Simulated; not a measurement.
# LiZrPd2: one candidate structure, part 2 of 2

Aim: relax LiZrPd2 from this start, LiVS2 type (P-3m1, No. 164), and see where it ends.

DFT PBE, scalar-relativistic, plane waves, PAW. Earlier steps stand in the parts before.

### 4 The relaxation

Contents of input.yaml:

```yaml
crystal:
  lattice:
    - [3.344436953, 0.0, 0.0]
    - [-1.6722184765, 2.8963673627, 0.0]
    - [0.0, 0.0, 7.5136686588]
  atoms:
    - { symbol: Li, position: [0.0, 0.0, 0.5] }
    - { symbol: Zr, position: [0.0, 0.0, 0.0] }
    - { symbol: Pd, position: [0.3333333333, 0.6666666667, 0.251648156] }
    - { symbol: Pd, position: [0.6666666667, 0.3333333333, 0.748351844] }
basis:
  ecutwfc: 420
kpoints:
  mp_grid: { grid: [18, 18, 6] }
hamiltonian:
  xc: pbe
scf:
  occupations: { method: gaussian, width: 0.1 }
output:
  forces: true
  stress: true
  eigenvalues: true
relax:
  adjacent_minimum: "off"
  f_tol: 0.01
  max_steps: 80
  cell: { stress_tol: 0.05 }
```

Command:

```console
$ dft run input.yaml --threads 1 --pin off --max-ram 2560MiB --backend cpu --events-out ev --progress --plain --runs-dir out
```

The program printed:

```text
Warning: RAYON_NUM_THREADS=1 ignored (pool sized by the plan → 1); use --threads N
Engine: dft, aarch64-unknown-linux-gnu
Pseudopotentials: kind: paw
Pseudopotential: Li, paw, valence charge 3, recommended cutoff 420 eV (normal), Li.paw
Pseudopotential: Zr, paw, valence charge 12, recommended cutoff 420 eV (normal), Zr.paw
Pseudopotential: Pd, paw, valence charge 18, recommended cutoff 420 eV (normal), Pd.paw
Functional definition: PBE
  parameter kappa = 0.804
  parameter beta = 0.06672455060314922
  exchange = pbe_x(kappa = kappa, mu = beta*pi^2/3)
  correlation = pbe_c(beta = beta)
Crystal: 4 atoms, lattice volume = 72.783 Å³
Basis set: ecut = 420 eV, 1453 PW (Γ), exchange–correlation on 48×48×108 points (8 copies of the dense FFT grid, shifted against one another)
Bands: 31, of which v1, the nominal top of the filled ones, is band 26 counted from 1 (25 counted from 0)
Symmetry: 12 space group operations
Space group: P-3m1 (ITA 164), of the structure as read, at distance tolerance 4.2e-5 Å
k-points: 202 of 1944
Non-local potential: Li, projectors of the file, l = 0: 3, l = 1: 2, l = 2: 1
Non-local potential: Zr, projectors of the file, l = 0: 3, l = 1: 2, l = 2: 2, l = 3: 2
Non-local potential: Pd, projectors of the file, l = 0: 2, l = 1: 2, l = 2: 2, l = 3: 1
PAW form: soft (Blöchl's): semilocal exchange-correlation on the pseudo side does not see the compensation charge
PAW one-centre angular grid: Li, 110 points (default); XC on 64 Gauss nodes
PAW one-centre angular grid: Zr, 590 points (default); XC on 64 Gauss nodes
PAW one-centre angular grid: Pd, 590 points (default); XC on 64 Gauss nodes
Initial density: superposition of atomic densities (neutral atoms: chi_scale 0, normalization atom), corrected by the library's trained network
Initial wavefunctions: pseudopotential atomic-orbital guess
Functional: x = pbe(κ = 0.804, μ = 0.2195149727645171), c = pbe(β = 0.06672455060314922)
SCF iter   1: F=—  HF=-18335.782385 eV  |F-HF|=—  |Δ(HF+E_count)|=         —  Δρ=5.58e-3  dr2=8.88e-2  ethr=1.77e-3  ⟨swp⟩=4.9  Hψ=22595  notcnv=0
preconditioner: auto → Kerker (q_TF=auto, 2.571 Å⁻¹)  [metal: Δε(μ)=0.003 eV  Ē_g=5.087 eV  σ=0.100 eV  W_gap=0.02  n_scr=24 (ndim 8)  ℏωp=21.8 eV  f_vac=0.000  D(μ)=1.80/eV (n_scr^D=4)]
SCF iter   2: F=—  HF=-18335.776995 eV  |F-HF|=—  |Δ(HF+E_count)|=   5.39e-3  Δρ=2.72e-3  dr2=3.28e-2  ethr=1.74e-4  ⟨swp⟩=1.0  Hψ=7878  notcnv=0
SCF iter   3: F=—  HF=-18335.773407 eV  |F-HF|=—  |Δ(HF+E_count)|=   3.59e-3  Δρ=7.89e-4  dr2=2.69e-3  ethr=6.43e-5  ⟨swp⟩=1.3  Hψ=6122  notcnv=0
SCF iter   4: F=—  HF=-18335.772993 eV  |F-HF|=—  |Δ(HF+E_count)|=   4.14e-4  Δρ=3.25e-4  dr2=1.86e-4  ethr=5.27e-6  ⟨swp⟩=1.9  Hψ=6714  notcnv=0
SCF iter   5: F=—  HF=-18335.772960 eV  |F-HF|=—  |Δ(HF+E_count)|=   3.33e-5  Δρ=7.20e-5  dr2=4.91e-6  ethr=3.65e-7  ⟨swp⟩=2.0  Hψ=8230  notcnv=0
SCF iter   6: F=—  HF=-18335.772939 eV  |F-HF|=—  |Δ(HF+E_count)|=   2.13e-5  Δρ=1.79e-5  dr2=3.26e-7  ethr=9.62e-9  ⟨swp⟩=2.1  Hψ=8692  notcnv=0
SCF iter   7: F=-18335.772939 eV  HF=-18335.772939 eV  |F-HF|=4.62e-9  |Δ(HF+E_count)|=  9.42e-10  Δρ=5.00e-6  dr2=1.91e-8  ethr=1.96e-10  ⟨swp⟩=7.2  Hψ=24342  notcnv=0
SCF 1 converged in 7 iterations: F = -18335.772939 eV  dr2 = 1.91e-8
relax step   1: F+E_penalty+E_count = -18335.77293862 eV  Δ(F+E_penalty+E_count) = +0.000e0 eV  max|allowed force component| = 6.715e-2 eV/Å  Δτ_max = 0.0000 Å  P = +0.088 GPa  Ω = 72.783 Å³  (7 SCF iters, dr2 threshold 1.00e-7 eV, accepted)
Crystal: 4 atoms, lattice volume = 72.194 Å³
Basis set: ecut = 420 eV, 1417 PW (Γ), exchange–correlation on 48×48×108 points (8 copies of the dense FFT grid, shifted against one another)
Initial density: handed on by an earlier stage of this run
Initial wavefunctions: those handed on with the density
iter 1 solved again at ethr=4.86e-5 eV; its pass at ethr=3.10e-3 eV (dr2=2.48e-2 eV) is discarded
SCF iter   1: F=—  HF=-18335.782781 eV  |F-HF|=—  |Δ(HF+E_count)|=         —  Δρ=3.26e-3  dr2=2.35e-2  ethr=4.86e-5  ⟨swp⟩=1.0  Hψ=27980  notcnv=0
preconditioner: auto → Kerker (q_TF=auto, 2.575 Å⁻¹)  [metal: Δε(μ)=0.025 eV  Ē_g=5.006 eV  σ=0.100 eV  W_gap=0.14  n_scr=24 (ndim 8)  ℏωp=21.9 eV  f_vac=0.000  D(μ)=1.84/eV (n_scr^D=4)]
SCF iter   2: F=—  HF=-18335.780897 eV  |F-HF|=—  |Δ(HF+E_count)|=   1.88e-3  Δρ=1.74e-3  dr2=6.83e-3  ethr=4.61e-5  ⟨swp⟩=1.0  Hψ=6262  notcnv=0
SCF iter   3: F=—  HF=-18335.780114 eV  |F-HF|=—  |Δ(HF+E_count)|=   7.83e-4  Δρ=2.73e-4  dr2=8.80e-5  ethr=1.34e-5  ⟨swp⟩=1.2  Hψ=6294  notcnv=0
SCF iter   4: F=—  HF=-18335.780100 eV  |F-HF|=—  |Δ(HF+E_count)|=   1.38e-5  Δρ=1.03e-4  dr2=8.02e-6  ethr=1.73e-7  ⟨swp⟩=2.0  Hψ=8336  notcnv=0
SCF iter   5: F=—  HF=-18335.780099 eV  |F-HF|=—  |Δ(HF+E_count)|=   1.43e-6  Δρ=2.91e-5  dr2=8.12e-7  ethr=1.57e-8  ⟨swp⟩=2.0  Hψ=8796  notcnv=0
SCF iter   6: F=-18335.780099 eV  HF=-18335.780099 eV  |F-HF|=2.13e-8  |Δ(HF+E_count)|=   9.32e-8  Δρ=8.47e-6  dr2=5.56e-8  ethr=7.84e-10  ⟨swp⟩=4.2  Hψ=21447  notcnv=0
SCF 2 converged in 6 iterations: F = -18335.780099 eV  dr2 = 5.56e-8
relax step   2: F+E_penalty+E_count = -18335.78009858 eV  Δ(F+E_penalty+E_count) = -7.160e-3 eV  max|allowed force component| = 1.232e-2 eV/Å  Δτ_max = 0.0102 Å  P = +0.072 GPa  Ω = 72.194 Å³  energy of the carried Pulay correction = +1.344e-4 eV  (6 SCF iters, dr2 threshold 4.00e-7 eV, accepted)
Crystal: 4 atoms, lattice volume = 71.902 Å³
iter 1 solved again at ethr=1.83e-5 eV; its pass at ethr=3.10e-3 eV (dr2=9.34e-3 eV) is discarded
SCF iter   1: F=—  HF=-18335.784064 eV  |F-HF|=—  |Δ(HF+E_count)|=         —  Δρ=2.62e-3  dr2=8.26e-3  ethr=1.83e-5  ⟨swp⟩=1.0  Hψ=27210  notcnv=0
preconditioner: auto → Kerker (q_TF=auto, 2.576 Å⁻¹)  [metal: Δε(μ)=0.018 eV  Ē_g=5.010 eV  σ=0.100 eV  W_gap=0.10  n_scr=24 (ndim 8)  ℏωp=21.9 eV  f_vac=0.000  D(μ)=1.91/eV (n_scr^D=4)]
SCF iter   2: F=—  HF=-18335.783102 eV  |F-HF|=—  |Δ(HF+E_count)|=   9.62e-4  Δρ=1.44e-3  dr2=2.63e-3  ethr=1.62e-5  ⟨swp⟩=1.0  Hψ=6262  notcnv=0
SCF iter   3: F=—  HF=-18335.782613 eV  |F-HF|=—  |Δ(HF+E_count)|=   4.89e-4  Δρ=2.43e-4  dr2=8.52e-5  ethr=5.16e-6  ⟨swp⟩=1.7  Hψ=6759  notcnv=0
SCF iter   4: F=—  HF=-18335.782599 eV  |F-HF|=—  |Δ(HF+E_count)|=   1.47e-5  Δρ=7.50e-5  dr2=3.43e-6  ethr=1.67e-7  ⟨swp⟩=2.4  Hψ=8605  notcnv=0
iter 5 did not close the SCF: its close was put off for the readings that it lacked (scf_convergence_deferred on its scf_iter line)
SCF iter   5: F=-18335.782599 eV  HF=-18335.782599 eV  |F-HF|=2.04e-10  |Δ(HF+E_count)|=   3.70e-7  Δρ=1.48e-5  dr2=1.27e-7  ethr=6.73e-9  ⟨swp⟩=2.0  Hψ=8743  notcnv=0
SCF iter   6: F=-18335.782599 eV  HF=-18335.782599 eV  |F-HF|=3.60e-9  |Δ(HF+E_count)|=   2.09e-8  Δρ=4.19e-6  dr2=1.77e-8  ethr=2.50e-10  ⟨swp⟩=2.0  Hψ=19483  notcnv=0
SCF 3 converged in 6 iterations: F = -18335.782599 eV  dr2 = 1.77e-8
relax step   3: F+E_penalty+E_count = -18335.78259911 eV  Δ(F+E_penalty+E_count) = -2.501e-3 eV  max|allowed force component| = 1.211e-3 eV/Å  Δτ_max = 0.0051 Å  P = +0.269 GPa  Ω = 71.902 Å³  energy of the carried Pulay correction = +2.015e-4 eV  (6 SCF iters, dr2 threshold 4.00e-7 eV, accepted)
Crystal: 4 atoms, lattice volume = 72.442 Å³
Basis set: ecut = 420 eV, 1443 PW (Γ), exchange–correlation on 48×48×108 points (8 copies of the dense FFT grid, shifted against one another)
iter 1 solved again at ethr=2.10e-5 eV; its pass at ethr=3.10e-3 eV (dr2=1.07e-2 eV) is discarded
SCF iter   1: F=—  HF=-18335.784430 eV  |F-HF|=—  |Δ(HF+E_count)|=         —  Δρ=2.64e-3  dr2=1.13e-2  ethr=2.10e-5  ⟨swp⟩=1.0  Hψ=27254  notcnv=0
preconditioner: auto → Kerker (q_TF=auto, 2.573 Å⁻¹)  [metal: Δε(μ)=0.003 eV  Ē_g=5.008 eV  σ=0.100 eV  W_gap=0.02  n_scr=24 (ndim 8)  ℏωp=21.8 eV  f_vac=0.000  D(μ)=1.95/eV (n_scr^D=4)]
SCF iter   2: F=—  HF=-18335.783250 eV  |F-HF|=—  |Δ(HF+E_count)|=   1.18e-3  Δρ=1.37e-3  dr2=2.89e-3  ethr=2.10e-5  ⟨swp⟩=1.0  Hψ=6262  notcnv=0
SCF iter   3: F=—  HF=-18335.782830 eV  |F-HF|=—  |Δ(HF+E_count)|=   4.20e-4  Δρ=2.25e-4  dr2=4.05e-5  ethr=5.67e-6  ⟨swp⟩=2.5  Hψ=8130  notcnv=0
SCF iter   4: F=—  HF=-18335.782833 eV  |F-HF|=—  |Δ(HF+E_count)|=   3.74e-6  Δρ=8.52e-5  dr2=1.07e-5  ethr=7.94e-8  ⟨swp⟩=2.4  Hψ=9933  notcnv=0
SCF iter   5: F=—  HF=-18335.782834 eV  |F-HF|=—  |Δ(HF+E_count)|=   1.06e-7  Δρ=3.23e-5  dr2=1.89e-6  ethr=2.10e-8  ⟨swp⟩=1.6  Hψ=8235  notcnv=0
SCF iter   6: F=-18335.782833 eV  HF=-18335.782833 eV  |F-HF|=1.72e-7  |Δ(HF+E_count)|=   1.77e-7  Δρ=1.34e-5  dr2=2.36e-7  ethr=7.84e-10  ⟨swp⟩=4.8  Hψ=22277  notcnv=0
SCF 4 converged in 6 iterations: F = -18335.782833 eV  dr2 = 2.36e-7
relax step   4: F+E_penalty+E_count = -18335.78283318 eV  Δ(F+E_penalty+E_count) = -2.341e-4 eV  max|allowed force component| = 3.441e-2 eV/Å  Δτ_max = 0.0082 Å  P = -0.393 GPa  Ω = 72.442 Å³  energy of the carried Pulay correction = +7.774e-5 eV  (6 SCF iters, dr2 threshold 4.00e-7 eV, accepted)
Crystal: 4 atoms, lattice volume = 72.149 Å³
iter 1 solved again at ethr=4.93e-6 eV; its pass at ethr=3.10e-3 eV (dr2=2.52e-3 eV) is discarded
SCF iter   1: F=—  HF=-18335.783614 eV  |F-HF|=—  |Δ(HF+E_count)|=         —  Δρ=1.16e-3  dr2=2.74e-3  ethr=4.93e-6  ⟨swp⟩=1.1  Hψ=21955  notcnv=0
preconditioner: auto → Kerker (q_TF=auto, 2.575 Å⁻¹)  [metal: Δε(μ)=0.004 eV  Ē_g=5.004 eV  σ=0.100 eV  W_gap=0.02  n_scr=24 (ndim 8)  ℏωp=21.9 eV  f_vac=0.000  D(μ)=1.95/eV (n_scr^D=4)]
SCF iter   2: F=—  HF=-18335.783378 eV  |F-HF|=—  |Δ(HF+E_count)|=   2.36e-4  Δρ=5.42e-4  dr2=7.14e-4  ethr=4.93e-6  ⟨swp⟩=1.0  Hψ=6262  notcnv=0
SCF iter   3: F=—  HF=-18335.783290 eV  |F-HF|=—  |Δ(HF+E_count)|=   8.75e-5  Δρ=1.01e-4  dr2=1.83e-5  ethr=1.40e-6  ⟨swp⟩=1.0  Hψ=6274  notcnv=0
SCF iter   4: F=—  HF=-18335.783291 eV  |F-HF|=—  |Δ(HF+E_count)|=   6.71e-7  Δρ=2.80e-5  dr2=1.36e-6  ethr=3.60e-8  ⟨swp⟩=2.0  Hψ=8206  notcnv=0
iter 5 did not close the SCF: its close was put off for the readings that it lacked (scf_convergence_deferred on its scf_iter line)
SCF iter   5: F=-18335.783290 eV  HF=-18335.783291 eV  |F-HF|=1.61e-7  |Δ(HF+E_count)|=   1.28e-7  Δρ=1.03e-5  dr2=2.24e-7  ethr=2.66e-9  ⟨swp⟩=2.4  Hψ=8745  notcnv=0
SCF iter   6: F=-18335.783290 eV  HF=-18335.783291 eV  |F-HF|=3.12e-8  |Δ(HF+E_count)|=   4.52e-8  Δρ=4.68e-6  dr2=3.67e-8  ethr=4.39e-10  ⟨swp⟩=2.1  Hψ=19857  notcnv=0
SCF 5 converged in 6 iterations: F = -18335.783290 eV  dr2 = 3.67e-8
relax step   5: F+E_penalty+E_count = -18335.78329048 eV  Δ(F+E_penalty+E_count) = -4.573e-4 eV  max|allowed force component| = 4.375e-3 eV/Å  Δτ_max = 0.0007 Å  P = +0.028 GPa  Ω = 72.149 Å³  energy of the carried Pulay correction = +1.447e-4 eV  (6 SCF iters, dr2 threshold 4.00e-7 eV, accepted)
Initial wavefunctions: pseudopotential atomic-orbital guess (no wavefunctions were taken with the density)
iter 1 solved again at ethr=6.61e-8 eV; its pass at ethr=3.10e-3 eV (dr2=3.37e-5 eV) is discarded
SCF iter   1: F=—  HF=-18335.783057 eV  |F-HF|=—  |Δ(HF+E_count)|=         —  Δρ=1.79e-4  dr2=1.16e-6  ethr=6.61e-8  ⟨swp⟩=3.0  Hψ=39165  notcnv=0
preconditioner: auto → Kerker (q_TF=auto, 2.575 Å⁻¹)  [metal: Δε(μ)=0.011 eV  Ē_g=5.018 eV  σ=0.100 eV  W_gap=0.06  n_scr=24 (ndim 8)  ℏωp=21.9 eV  f_vac=0.000  D(μ)=1.95/eV (n_scr^D=4)]
SCF iter   2: F=—  HF=-18335.783142 eV  |F-HF|=—  |Δ(HF+E_count)|=   8.56e-5  Δρ=9.00e-5  dr2=2.63e-7  ethr=2.27e-9  ⟨swp⟩=2.4  Hψ=10540  notcnv=0
SCF iter   3: F=—  HF=-18335.783172 eV  |F-HF|=—  |Δ(HF+E_count)|=   2.93e-5  Δρ=7.12e-6  dr2=4.81e-9  ethr=5.16e-10  ⟨swp⟩=2.0  Hψ=9637  notcnv=0
SCF iter   4: F=—  HF=-18335.783172 eV  |F-HF|=—  |Δ(HF+E_count)|=   1.59e-7  Δρ=1.24e-6  dr2=1.23e-9  ethr=9.43e-12  ⟨swp⟩=2.4  Hψ=10140  notcnv=0
SCF iter   5: F=—  HF=-18335.783172 eV  |F-HF|=—  |Δ(HF+E_count)|=   1.10e-9  Δρ=3.64e-7  dr2=2.60e-10  ethr=2.41e-12  ⟨swp⟩=1.7  Hψ=7949  notcnv=0
SCF iter   6: F=-18335.783172 eV  HF=-18335.783172 eV  |F-HF|=0.00e0  |Δ(HF+E_count)|=  8.00e-11  Δρ=7.98e-8  dr2=9.13e-12  ethr=1.00e-12  ⟨swp⟩=3.0  Hψ=22814  notcnv=0
SCF 6 converged in 6 iterations: F = -18335.783172 eV  dr2 = 9.13e-12
relax step   6: F+E_penalty+E_count = -18335.78317194 eV  Δ(F+E_penalty+E_count) = +1.185e-4 eV  max|allowed force component| = 4.575e-3 eV/Å  Δτ_max = 0.0000 Å  P = +0.030 GPa  Ω = 72.149 Å³  stress off target by 3.23e-2 GPa  SCF on the basis re-selected at this cell (its energy is not comparable with the rows above)  (6 SCF iters)
basis re-selected at this cell: Δ(F+E_penalty+E_count) = +1.185e-4 eV, ΔP = +0.002 GPa vs the last step (what re-selecting the basis moved, of the pressure what is left beyond the Pulay correction that the steps carried, after the strain that the cell walked since its last selection, with what the two solves' SCF thresholds leave and, on support functions, any second-order correction that the steps lacked; it is no measure of the basis error at this ecutwfc). This SCF's stress stands 3.23e-2 GPa from its target on what of the cell is left free (relax.cell.stress_tol is 5.00e-2 GPa) and its largest allowed force component is 4.57e-3 eV/Å (relax.f_tol is 1.00e-2 eV/Å): within both
SCF converged after 6 iterations
Free energy (F): -18335.783172 eV
Harris-Foulkes:  -18335.783172 eV  (|F-HF|=0.00e0)
Internal energy: -18335.773427 eV  (E = F + TS)
E sigma→0 (E₀):  -18335.778299 eV
Entropy (-TS):   -0.009745 eV (-2.436 meV/atom)
Fermi energy:    12.985847 eV
--- Per-component energies (eV) ---
  E_band       = -703.071500
  E_kinetic    = 1386.221912
  E_local      = -6054.162968  (includes V_loc(G=0)·N_el)
  E_nonlocal   = 479.989363
  E_hartree    = 2433.993915
  E_xc         = -510.200507
  E_vxc        = -628.412386  (∫ρ·V_xc dr)
  E_paw        = -10476.645726  (= ΣΔE_a)
  E_vpaw       = -754.695805  (= ΣTr[D̂ρ^β])
  E_aug_tail   = 0.000428  (compensation charges beyond the density's cutoff)
  E_ewald      = -5594.969843
  E_smearing   = -0.009745  (= −TS)
  E_closure    = -0.000000  (closes the sum)
  Σ components = -18335.783172   (vs F -18335.783172, Δ=0.00e0)
--- Forces (eV/Å), atoms counted from 1 ---
  atom   1  Li     0.00000000     0.00000000     0.00000000
  atom   2  Zr     0.00000000    -0.00000000     0.00000000
  atom   3  Pd    -0.00000000     0.00000000     0.00457495
  atom   4  Pd     0.00000000    -0.00000000    -0.00457495
  max |Σ_I F_I| component: 1.85e-17 eV/Å
--- Stress (GPa, compression-positive) ---
        0.032264      -0.000000      -0.000000
       -0.000000       0.032264       0.000000
       -0.000000       0.000000       0.026006
  P = ⅓ Tr σ = 0.0302 GPa (0.302 kbar)
--- Band table (eV; the first three rows and the last of 202) ---
  k-point 0: bands = ["-71.5050", "-71.5049", "-37.3958", "-37.3653", "-37.1671", "-37.1671", "-37.1671", "-37.1671", "-36.0947", "-32.7794", "-14.2015", "-13.8729", "-13.8729", "7.0005", "8.4989", "8.5943", "9.7833", "9.7833", "10.0382", "10.0382", "10.1809", "10.1809", "10.5881", "10.5881", "10.6045", "10.8230", "14.4382", "14.4382", "14.4805", "16.6057", "16.6057"]
  k-point 1: bands = ["-71.5050", "-71.5049", "-37.3955", "-37.3655", "-37.1671", "-37.1671", "-37.1671", "-37.1671", "-36.0947", "-32.7794", "-14.2015", "-13.8729", "-13.8729", "7.0500", "8.4868", "8.5496", "9.7896", "9.7896", "10.0306", "10.0306", "10.0685", "10.1864", "10.1864", "10.5824", "10.5824", "11.5153", "14.4374", "14.4374", "14.4687", "16.5045", "16.6115"]
  k-point 2: bands = ["-71.5050", "-71.5049", "-37.3950", "-37.3662", "-37.1671", "-37.1671", "-37.1671", "-37.1671", "-36.0947", "-32.7794", "-14.2015", "-13.8729", "-13.8729", "7.1684", "8.4093", "8.4719", "9.6994", "9.8024", "9.8024", "10.0184", "10.0184", "10.1937", "10.1937", "10.5714", "10.5714", "12.2898", "14.4313", "14.4358", "14.4358", "15.9524", "16.6233"]
  k-point 201: bands = ["-71.5017", "-71.5017", "-37.3596", "-37.3596", "-37.2130", "-37.1993", "-37.1975", "-37.1975", "-36.0286", "-32.7732", "-14.3061", "-14.3061", "-14.1034", "9.2430", "9.2430", "9.3791", "9.6863", "9.6863", "9.9233", "9.9500", "10.0623", "10.0623", "10.2725", "13.0169", "13.0169", "13.5132", "13.5132", "15.1029", "16.0729", "16.0729", "16.8699"]
--- Relaxed structure (5 steps of the walk, 5 accepted, 1 SCFs on fresh bases) ---
  F+E_penalty+E_count = -18335.78317194 eV   max|allowed force component| = 4.575e-3 eV/Å   (the final SCF, on the basis selected at the relaxed cell)
  cell:  # Å, volume = 72.1492 Å³
    - [3.2709530073994726, 1.6044293784301698e-32, 5.3333142506658475e-18]
    - [-1.6354765036997363, 2.8327283989930523, -2.6666571253329168e-18]
    - [1.1981914054768299e-17, 6.469683938677684e-33, 7.786682422008702]
  atoms:
    - { symbol: Li, position: [7.703719777548943e-34, 1.1265998139141437e-33, 0.5] }
    - { symbol: Zr, position: [1.5557902747758933e-34, 1.0531786148518016e-33, -7.214865478634649e-21] }
    - { symbol: Pd, position: [0.3333333333333333, 0.6666666666666667, 0.251137618259332] }
    - { symbol: Pd, position: [0.6666666666666667, 0.3333333333333333, 0.748862381740668] }
```

Run time: 1.7 min. Hardware: 1 thread of Arm Neoverse V2, shared host; peak memory 0.61 GiB.

Relaxation path:

| step | E - E(step 1) (eV/cell) | largest force component (eV/Å) | pressure (GPa) | volume (Å³) |
| --- | --- | --- | --- | --- |
| 1 | 0.0000 | 0.0672 | 0.09 | 72.78 |
| 2 | -0.0072 | 0.0123 | 0.07 | 72.19 |
| 3 | -0.0097 | 0.0012 | 0.27 | 71.90 |
| 4 | -0.0099 | 0.0344 | -0.39 | 72.44 |
| 5 | -0.0104 | 0.0044 | 0.03 | 72.15 |
| 6 | -0.0102 | 0.0046 | 0.03 | 72.15 |

Step 1 is the start. Step 6 repeats the geometry before it on a plane-wave basis chosen anew for that cell, so its energy need not be comparable with the rows above.

|  | before | after | change |
| --- | --- | --- | --- |
| a (Å) | 3.344 | 3.271 | -2.2 % |
| b (Å) | 3.344 | 3.271 | -2.2 % |
| c (Å) | 7.514 | 7.787 | +3.6 % |
| volume (Å³/atom) | 18.20 | 18.04 | -0.9 % |
| shortest distance (Å) | 2.685 | 2.706 | +0.8 % |
| space group (0.01 Å) | P-3m1 | P-3m1 | same |

The run keeps the 12 symmetry operations of the start, so it could not have lowered the symmetry.

### 5 Changing settings: xc pbesol, ecutwfc left out

Contents of input.yaml:

```yaml
crystal:
  lattice:
    - [3.2709530074, 0.0, 0.0]
    - [-1.6354765037, 2.832728399, 0.0]
    - [0.0, 0.0, 7.786682422]
  atoms:
    - { symbol: Li, position: [0.0, 0.0, 0.5] }
    - { symbol: Zr, position: [0.0, 0.0, 0.0] }
    - { symbol: Pd, position: [0.3333333333, 0.6666666667, 0.2511376183] }
    - { symbol: Pd, position: [0.6666666667, 0.3333333333, 0.7488623817] }
kpoints:
  mp_grid: { grid: [18, 18, 6] }
hamiltonian:
  xc: pbesol
scf:
  occupations: { method: gaussian, width: 0.1 }
output:
  forces: true
  eigenvalues: true
  stress: true
```

Command:

```console
$ dft run input.yaml --threads 1 --pin off --max-ram 2560MiB --backend cpu --events-out ev --progress --plain --runs-dir out
```

The program printed (excerpt; [...] marks lines left out):

```text
Warning: RAYON_NUM_THREADS=1 ignored (pool sized by the plan → 1); use --threads N
[...]
Pseudopotentials: kind: paw
Pseudopotential: Li, paw, valence charge 3, recommended cutoff 420 eV (normal), Li.paw
Pseudopotential: Zr, paw, valence charge 12, recommended cutoff 420 eV (normal), Zr.paw
Pseudopotential: Pd, paw, valence charge 18, recommended cutoff 420 eV (normal), Pd.paw
Functional definition: PBEsol
[...]
Crystal: 4 atoms, lattice volume = 72.149 Å³
Basis set: ecut = 420 eV, 1443 PW (Γ), exchange–correlation on 48×48×108 points (8 copies of the dense FFT grid, shifted against one another)
Bands: 31, of which v1, the nominal top of the filled ones, is band 26 counted from 1 (25 counted from 0)
Symmetry: 12 space group operations
Space group: P-3m1 (ITA 164), of the structure as read, at distance tolerance 4.2e-5 Å
k-points: 202 of 1944
[...]
SCF iter   1: F=—  HF=-18146.270434 eV  |F-HF|=—  |Δ(HF+E_count)|=         —  Δρ=5.24e-3  dr2=7.70e-2  ethr=1.77e-3  ⟨swp⟩=4.9  Hψ=22627  notcnv=0
[...]
SCF iter   7: F=-18146.259921 eV  HF=-18146.259921 eV  |F-HF|=2.36e-8  |Δ(HF+E_count)|=   3.52e-8  Δρ=6.91e-6  dr2=5.27e-8  ethr=1.96e-10  ⟨swp⟩=7.2  Hψ=25152  notcnv=0
[...]
SCF converged after 7 iterations
Free energy (F): -18146.259921 eV
[...]
E sigma→0 (E₀):  -18146.255039 eV
Entropy (-TS):   -0.009763 eV (-2.441 meV/atom)
Fermi energy:    12.831445 eV
[...]
--- Forces (eV/Å), atoms counted from 1 ---
  atom   1  Li     0.00000000    -0.00000000     0.00000000
  atom   2  Zr     0.00000000     0.00000000     0.00000000
  atom   3  Pd     0.00000000    -0.00000000    -0.32057009
  atom   4  Pd     0.00000000     0.00000000     0.32057009
[...]
--- Stress (GPa, compression-positive) ---
       -4.158027       0.000000      -0.000000
       -0.000000      -4.158027      -0.000000
        0.000000      -0.000000      -4.367075
  P = ⅓ Tr σ = -4.2277 GPa (-42.277 kbar)
--- Band table (eV; the first three rows and the last of 202) ---
[...]
```

Wall time 15 s (1 thread of Arm Neoverse V2, shared host); peak memory 0.58 GiB.

| run | ending | energy change | pressure (GPa) | gap (eV) | force (eV/Å) | cycles | time |
| --- | --- | --- | --- | --- | --- | --- | --- |
| step 4 | converged | - | 0.0 | 0.00 | 0.00 | - | 1.7 min |
| variant | converged | not comparable | -4.2 | 0.00 | 0.32 | 7 | 15 s |

After a change of functional the difference of the totals has no physical meaning; the pressure goes from 0.0 to -4.2 GPa and the largest force goes from 0.00 to 0.32 eV/Å. At this fixed cell a lower pressure means that this functional prefers a smaller volume than the reference.

### 6 Results

The summary covers parts 1 to 2. Changes of volume or cell count from the first structure of part 1.

Formation energies count from the elements, computed with the same settings in runs not shown here.

| quantity | value |
| --- | --- |
| cell | a = 3.271 Å, b = 3.271 Å, c = 7.787 Å, α = 90.00°, β = 90.00°, γ = 120.00° |
| space group | P-3m1 (No. 164) |
| volume | 18.04 Å³/atom |
| gap on the mesh | none (metal) |
| formation energy from the elements | -0.389 eV/atom |

The space group stayed P-3m1, and from the first guess the volume went from 15.21 to 18.04 Å³/atom. With -0.39 eV/atom it lies under the elements, which doesn't yet make it stable against other compounds of them.
